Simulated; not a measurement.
**Exchange and kinetic functionals tested on atomic densities: Sn⁴⁺, Ar, Bi, Mc, Sn³⁺**

Aim: take each self-consistent density and evaluate many functionals on it, against the exact exchange and kinetic energies of the same orbitals. Every spin shell is full or empty, so the densities are truly spherical.

Method: non-relativistic Kohn-Sham, exchange-only LDA, spin-polarised, spherical densities, point nucleus; open shells are filled with parallel spins first. Code: a radial shooting solver on a logarithmic mesh, Libxc functionals.

## 1. The atom as given

| Property | Result |
| --- | --- |
| species | Sn⁴⁺ ([Kr] 4d10), Ar ([Ar]), Bi ([Hg] 6p3), Mc ([Rn] 5f14 6d10 7s2 7p3), Sn³⁺ ([Kr] 4d10 5s1) |

In the logs a row gives level, spin channel, occupation and eigenvalue; Etot, Ekin, Encl (electron-nucleus), Eh (Hartree) and Exc are energies, all in hartree; err is the last residual, it the number of iterations.

## 2. Sn⁴⁺, [Kr] 4d10

Settings of this run:

```text
Z 50
configuration [Kr] 4d10
relativity non-relativistic
functional lda,
spin polarised
nucleus point
```

Output:

```text
1s      1   1.0000       -1028.21343095
2s      1   1.0000        -152.98087730
2p      1   3.0000        -143.27762094
3s      1   1.0000         -30.59214227
3p      1   3.0000         -26.58388910
3d      1   5.0000         -19.12217914
4s      1   1.0000          -6.01179580
4p      1   3.0000          -4.67589685
4d      1   5.0000          -2.45540667
1s      2   1.0000       -1028.21343095
2s      2   1.0000        -152.98087730
2p      2   3.0000        -143.27762094
3s      2   1.0000         -30.59214227
3p      2   3.0000         -26.58388910
3d      2   5.0000         -19.12217914
4s      2   1.0000          -6.01179580
4p      2   3.0000          -4.67589685
4d      2   5.0000          -2.45540667
Etot -6011.988726524982
Ekin 6011.988726245683
Encl -14237.433653295999
Eh 2363.359801406801
Exc -149.90360088146704
err 1.3370595534132948e-09
it 14
```

Highest occupied level: 4d at -66.815 eV. Exact exchange of these orbitals: -157.643 hartree.

From the orbitals of this run (lengths in bohr):

| level | occupation | energy (eV) | <r> | outermost maximum (interpolated) | 90 % within | nodes |
| --- | --- | --- | --- | --- | --- | --- |
| 2s | 2 | -4162.8 | 0.1316 | 0.112 | 0.202 | 1 |
| 2p | 6 | -3898.8 | 0.1121 | 0.0873 | 0.182 | 0 |
| 3s | 2 | -832.45 | 0.3532 | 0.321 | 0.518 | 2 |
| 3p | 6 | -723.38 | 0.3440 | 0.307 | 0.516 | 1 |
| 3d | 10 | -520.34 | 0.3149 | 0.251 | 0.496 | 0 |
| 4s | 2 | -163.59 | 0.8482 | 0.772 | 1.23 | 3 |
| 4p | 6 | -127.24 | 0.8969 | 0.799 | 1.32 | 2 |
| 4d | 10 | -66.815 | 1.066 | 0.880 | 1.64 | 1 |

Radial density 4πr²ρ:

| r (bohr) | 4πr²ρ (e/bohr) |
| --- | --- |
| 0.00100 | 1.006 |
| 0.00149 | 2.101 |
| 0.00220 | 4.284 |
| 0.00323 | 8.331 |
| 0.00478 | 15.63 |
| 0.00708 | 27.25 |
| 0.0105 | 42.64 |
| 0.0154 | 56.97 |
| 0.0228 | 62.65 |
| 0.0337 | 57.14 |
| 0.0498 | 56.87 |
| 0.0732 | 74.05 |
| 0.108 | 78.53 |
| 0.160 | 59.08 |
| 0.237 | 64.82 |
| 0.348 | 53.97 |
| 0.515 | 21.85 |
| 0.763 | 23.46 |
| 1.13 | 15.08 |
| 1.66 | 3.523 |
| 2.45 | 0.2792 |

## 3. Ar, [Ar]

Settings of this run:

```text
Z 18
configuration [Ar]
relativity non-relativistic
functional lda,
spin polarised
nucleus point
```

Output:

```text
1s      1   1.0000        -113.71586476
2s      1   1.0000         -10.72988301
2p      1   3.0000          -8.37817031
3s      1   1.0000          -0.83284589
3p      1   3.0000          -0.33379865
1s      2   1.0000        -113.71586476
2s      2   1.0000         -10.72988301
2p      2   3.0000          -8.37817031
3s      2   1.0000          -0.83284589
3p      2   3.0000          -0.33379865
Etot -524.5174255708058
Ekin 524.5174255786349
Encl -1252.206689073123
Eh 230.94671783305336
Exc -27.77487990937099
err 1.949923036886708e-09
it 13
```

3p is the highest filled level (-9.083 eV). Exact exchange of these orbitals: -30.0524 hartree.

## 4. Bi, [Hg] 6p3

Settings of this run:

```text
Z 83
configuration [Hg] 6p3
relativity non-relativistic
functional lda,
spin polarised
nucleus point
```

Output:

```text
1s      1   1.0000       -2975.43691399
2s      1   1.0000        -502.85871598
2p      1   3.0000        -484.62234037
3s      1   1.0000        -120.53441991
3p      1   3.0000        -111.80313782
3d      1   5.0000         -95.45090083
4s      1   1.0000         -26.99809897
4p      1   3.0000         -23.14651761
4d      1   5.0000         -16.01302052
4f      1   7.0000          -6.31181073
5s      1   1.0000          -4.55142851
5p      1   3.0000          -3.23436634
5d      1   5.0000          -1.08656758
6s      1   1.0000          -0.41174002
6p      1   3.0000          -0.17212751
1s      2   1.0000       -2975.43567366
2s      2   1.0000        -502.85831477
2p      2   3.0000        -484.62155072
3s      2   1.0000        -120.53373740
3p      2   3.0000        -111.80233534
3d      2   5.0000         -95.45020211
4s      2   1.0000         -26.99679242
4p      2   3.0000         -23.14513484
4d      2   5.0000         -16.01158246
4f      2   7.0000          -6.31027036
5s      2   1.0000          -4.54758096
5p      2   3.0000          -3.22957657
5d      2   5.0000          -1.07390482
6s      2   1.0000          -0.33456670
6p      2   0.0000          -0.08732015
Etot -20081.79255858765
Ekin 20081.79255643372
Encl -47797.943251906596
Eh 7986.587713752597
Exc -352.22957686737334
err 6.459709023288423e-10
it 15
```

Highest occupied level: 6p up at -4.684 eV. Exact exchange of these orbitals: -365.945 hartree.

## 5. Mc, [Rn] 5f14 6d10 7s2 7p3

Settings of this run:

```text
Z 115
configuration [Rn] 5f14 6d10 7s2 7p3
relativity non-relativistic
functional lda,
spin polarised
nucleus point
```

Output:

```text
1s      1   1.0000       -5864.82795910
2s      1   1.0000       -1064.98721764
2p      1   3.0000       -1038.01348165
3s      1   1.0000        -289.88275937
3p      1   3.0000        -275.98199636
3d      1   5.0000        -249.90205389
4s      1   1.0000         -83.32330467
4p      1   3.0000         -76.40741709
4d      1   5.0000         -63.36370006
4f      1   7.0000         -44.93978777
5s      1   1.0000         -21.16566492
5p      1   3.0000         -18.08819534
5d      1   5.0000         -12.45856492
5f      1   7.0000          -5.15251927
6s      1   1.0000          -3.80669306
6p      1   3.0000          -2.73001815
6d      1   5.0000          -0.99209845
7s      1   1.0000          -0.36698050
7p      1   3.0000          -0.16341009
1s      2   1.0000       -5864.82717757
2s      2   1.0000       -1064.98697725
2p      2   3.0000       -1038.01300555
3s      2   1.0000        -289.88240900
3p      2   3.0000        -275.98156515
3d      2   5.0000        -249.90167704
4s      2   1.0000         -83.32271627
4p      2   3.0000         -76.40680203
4d      2   5.0000         -63.36311482
4f      2   7.0000         -44.93925176
5s      2   1.0000         -21.16454733
5p      2   3.0000         -18.08701358
5d      2   5.0000         -12.45724181
5f      2   7.0000          -5.15086669
6s      2   1.0000          -3.80326287
6p      2   3.0000          -2.72565957
6d      2   5.0000          -0.98028778
7s      2   1.0000          -0.29689408
7p      2   0.0000          -0.08585105
Etot -43563.942373204736
Ekin 43563.94236515455
Encl -103198.96496713349
Eh 16671.1570494446
Exc -600.076820670397
err 1.1673703425903074e-08
it 14
```

Highest occupied level: 7p up at -4.447 eV. Exact exchange of these orbitals: -620.246 hartree.

## 6. Sn³⁺, [Kr] 4d10 5s1

Settings of this run:

```text
Z 50
configuration [Kr] 4d10 5s1
relativity non-relativistic
functional lda,
spin polarised
nucleus point
```

Output:

```text
1s      1   1.0000       -1027.74023508
2s      1   1.0000        -152.51379394
2p      1   3.0000        -142.81006607
3s      1   1.0000         -30.12642574
3p      1   3.0000         -26.11809179
3d      1   5.0000         -18.65641261
4s      1   1.0000          -5.55229541
4p      1   3.0000          -4.21810016
4d      1   5.0000          -2.00827083
5s      1   1.0000          -1.26805362
1s      2   1.0000       -1027.73849827
2s      2   1.0000        -152.51324583
2p      2   3.0000        -142.80938847
3s      2   1.0000         -30.12505176
3p      2   3.0000         -26.11674406
3d      2   5.0000         -18.65531631
4s      2   1.0000          -5.54905707
4p      2   3.0000          -4.21360334
4d      2   5.0000          -1.99638351
5s      2   0.0000          -1.19943438
Etot -6013.426979945762
Ekin 6013.426979672695
Encl -14261.57869324299
Eh 2384.9282711036167
Exc -150.2035374790842
err 5.045057513126804e-10
it 15
```

5s up is the highest filled level (-34.505 eV). Exact exchange of these orbitals: -157.894 hartree.

## 7. Results

| error in magnitude (%) | Sn⁴⁺ | Ar | Bi | Mc | Sn³⁺ |
| --- | --- | --- | --- | --- | --- |
| exchange, LDA | -4.91 | -7.58 | -3.75 | -3.25 | -4.87 |
| exchange, OPTX | +1.22 | +0.10 | +1.92 | +2.27 | +1.24 |
| exchange, WC | -0.91 | -1.48 | -0.62 | -0.56 | -0.87 |
| exchange, AM05 | -4.56 | -6.69 | -3.56 | -3.11 | -4.53 |
| exchange, B86b | -0.05 | +0.09 | -0.02 | -0.06 | -0.01 |
| exchange, APBE | +0.26 | +0.58 | +0.23 | +0.14 | +0.30 |
| exchange, SCAN | +0.15 | +0.32 | +0.04 | -0.08 | +0.17 |
| exchange, Tao-Mo | -0.84 | -0.18 | -0.85 | -0.85 | -0.81 |
| exchange, MVS | +0.07 | -0.16 | +0.06 | -0.01 | +0.07 |
| kinetic, Thomas-Fermi | -5.29 | -7.07 | -4.55 | -4.10 | -5.29 |
| kinetic, TF + vW | +36.26 | +51.27 | +30.39 | +27.20 | +36.25 |
| kinetic, TF + vW/9 | -0.68 | -0.58 | -0.67 | -0.63 | -0.68 |
| kinetic, revAPBEK | +0.30 | +0.59 | +0.18 | +0.16 | +0.30 |
| kinetic, Perdew 92 | -0.67 | -0.57 | -0.66 | -0.62 | -0.67 |
| kinetic, Thakkar | -0.57 | -0.12 | -0.79 | -0.88 | -0.57 |
| kinetic, Pearson | -0.92 | -1.43 | -0.82 | -0.74 | -0.92 |
| kinetic, PG1 | +15.08 | +23.37 | +12.22 | +10.78 | +15.07 |
| kinetic, DePristo-Kress | -0.10 | +0.06 | -0.19 | -0.21 | -0.10 |

**Reading.** Negative means that the magnitude is too small. For exchange the mean absolute error is least for B86b (0.05 %) and largest for LDA (4.87 %). Among the orbital-free kinetic functionals DePristo-Kress (0.13 %) does best and TF + vW (36.27 %) worst. The functionals are evaluated on one density each, not self-consistently.

Time and hardware: 5 timed runs behind this took 0.13 to 0.39 s of wall time each (median 0.22 s), on one thread (processor not recorded).
